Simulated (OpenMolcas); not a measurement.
# C2H5BO (SMILES B1CCO1): UB3LYP/ANO-RCC-VDZP (DKH2, RICD fitting, scramble 0.25)

We compute the energy along one coordinate of C2H5BO. 

The calculation is run with OpenMolcas 26.06.

4 further runs of the same task are left out: 4 set aside as unsound or not needed.

## Step 1: Starting point

The species is C2H5BO (9 atoms), meant as a singlet with charge 0. SMILES: `B1CCO1`. The shape is that of a PBE0-D4/def2-TZVP optimisation.

Bond lengths: B1–C2 1.580 Å, C2–C3 1.533 Å, B1–O4 1.364 Å, C3–O4 1.455 Å, B1–H5 1.195 Å, C2–H6 1.091 Å, C2–H7 1.091 Å, C3–H8 1.092 Å, C3–H9 1.092 Å. Some angles: B1–C2–C3 80.2°, C2–B1–O4 95.4°, C2–C3–O4 93.7°, B1–O4–C3 90.7°, B1–C2–H6 117.4°, B1–C2–H7 117.4°, C3–C2–H6 115.4°, C3–C2–H7 115.4°, C2–B1–H5 139.9°, O4–B1–H5 124.7°.

## Step 2: An energy scan at UB3LYP/ANO-RCC-VDZP (DKH2, RICD fitting, scramble 0.25)

File point1.xyz:

```xyz
9
R = 3.584
B      0.186298    -0.640656     1.033351
C      1.094898    -0.325356     2.286351
C      0.490298    -1.661956     2.733051
O     -0.295902    -1.820856     1.519151
H     -0.697000     0.772800    -2.139500
H      0.825198     0.536644     2.897551
H      2.175098    -0.328256     2.136351
H     -0.168702    -1.623656     3.602551
H      1.189498    -2.493856     2.836851
```

File test.inp:

```
* C2H5BO Kohn-Sham DFT
&GATEWAY
COORD = point1.xyz
BASIS = ANO-RCC-VDZP
GROUP = NoSym
RICD
&SEWARD
&SCF
UHF
KSDFT = B3LYP
SCRAMBLE = 0.25
PRORBITALS = 0
>>> ForEach K in (1, 2, 3, 4, 5, 6, 7, 8, 9)
&GATEWAY
COORD = $CurrDir/point$K.xyz
BASIS = ANO-RCC-VDZP
GROUP = NoSym
RICD
&SEWARD
&SCF
UHF
KSDFT = B3LYP
PRORBITALS = 0
FILEORB = $Project.UhfOrb
>>> EndDo
```

Launch:

```bash
$ export MOLCAS_MEM=1860
$ pymolcas test.inp > test.log
```

What it wrote:

```text
--- Start Module: gateway ---
[...]
--- Stop Module: gateway /rc=_RC_ALL_IS_WELL_ ---
[...]
      Basis functions           81
[...]
       Convergence after  30 Iterations
[...]
::    Total KS-DFT energy                            -179.2877035591
[...]
       Convergence after   2 Iterations
[...]
::    Total KS-DFT energy                            -179.2877035592
[...]
--- Start Module: seward ---
[...]
--- Stop Module: seward /rc=_RC_ALL_IS_WELL_ ---
[...]
--- Start Module: scf ---
[...]
       Convergence after   9 Iterations
[...]
::    Total KS-DFT energy                            -179.4533529824
[...]
      Total spin, S                                    -0.0000000000
[...]
      Total electronic charge=   30.000000
      Total            charge=   -0.000000
[...]
      Dipole Moment (debye):
      Origin of the operator (angstrom)=   -0.2559   -0.1557   -0.3021
                   X=  1.0692E+00               Y=  6.6329E-01               Z=  1.1427E+00           Total=  1.6997E+00
      Quadrupole Moment (debye*angstrom):
[...]
--- Stop Module: scf /rc=_RC_ALL_IS_WELL_ ---
[...]
```

It took 3.7 min on 1 thread of AMD EPYC 7R43 (Zen 3), shared host; peak memory 0.081 GiB.

The scan, from its lowest point:

```csv
H5–B1 (Å),energy (kJ/mol)
3.584,456.0
2.867,428.6
2.389,363.8
2.031,260.1
1.732,152.9
1.493,64.8
1.314,13.4
1.195,0.0
1.075,21.0
```

## Step 3: Results

Level: UB3LYP/ANO-RCC-VDZP (DKH2, RICD fitting, scramble 0.25).

| quantity | value |
| --- | --- |
| lowest energy of the scan | -179.46137 Eh |
